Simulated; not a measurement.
# Sn3Te2Se: the cost of one run

Program: an electronic-structure code. Level of theory: DFT PBE, scalar-relativistic, plane waves, PAW. These are calculated values, not measurements.

## Step 1: The starting structure

It takes space group P4mm (No. 99, tetragonal). The conventional cell has a = 5.533 Å, b = 5.533 Å, c = 6.126 Å, α = 90.00°, β = 90.00°, γ = 90.00°. Sn (site symmetry 2mm) is surrounded by 1 Te at 2.06 Å. Around Sn (site symmetry 4mm) lie 4 Sn at 2.85 Å and 4 Te at 3.09 Å. Te (site symmetry 2mm) has 1 Sn at 2.06 Å as nearest neighbours. Se (site symmetry 4mm) is surrounded by 4 Te at 3.09 Å.

Coordinates:

```cif
data_structure
_symmetry_space_group_name_H-M 'P4mm'
_symmetry_Int_Tables_number 99
_cell_length_a 5.5329
_cell_length_b 5.5329
_cell_length_c 6.1261
_cell_angle_alpha 90.000
_cell_angle_beta 90.000
_cell_angle_gamma 90.000
_cell_volume 187.54
loop_
_atom_site_label
_atom_site_type_symbol
_atom_site_symmetry_multiplicity
_atom_site_Wyckoff_symbol
_atom_site_fract_x
_atom_site_fract_y
_atom_site_fract_z
_atom_site_occupancy
Sn1 Sn 2 c 0.50000 0.00000 0.07532 1
Sn2 Sn 1 b 0.50000 0.50000 0.96268 1
Te1 Te 2 c 0.50000 0.00000 0.73934 1
Se1 Se 1 a 0.00000 0.00000 0.51521 1
```

Recipe of the guess: random cell by space group and Wyckoff sites (P4mm, No. 99). Its size is a rough estimate.

## Step 2: A first look at the guess

Contents of input.yaml:

```yaml
crystal:
  lattice:
    - [5.53286084, 0.0, 0.0]
    - [0.0, 5.53286084, 0.0]
    - [0.0, 0.0, 6.12613038]
  atoms:
    - { symbol: Sn, position: [0.5, 0.0, 0.07531622] }
    - { symbol: Sn, position: [0.0, 0.5, 0.07531622] }
    - { symbol: Sn, position: [0.5, 0.5, 0.96268052] }
    - { symbol: Te, position: [0.5, 0.0, 0.73934453] }
    - { symbol: Te, position: [0.0, 0.5, 0.73934453] }
    - { symbol: Se, position: [0.0, 0.0, 0.51520572] }
basis:
  ecutwfc: 420
kpoints:
  mp_grid: { grid: [4, 4, 4] }
hamiltonian:
  xc: pbe
scf:
  occupations: { method: gaussian, width: 0.1 }
  lower_state_search: "off"
output:
  forces: true
  stress: true
  eigenvalues: true
```

The run is started by

```sh
$ dft run input.yaml --threads 1 --pin off --max-ram 2560MiB --backend cpu --events-out ev --progress --plain --runs-dir out
```

**Question.** How long does this run take on 1 thread of Intel Xeon 6975P-C (Granite Rapids), shared host, and how much memory does it need?

About 7.1 s, with a peak of 0.52 GiB.
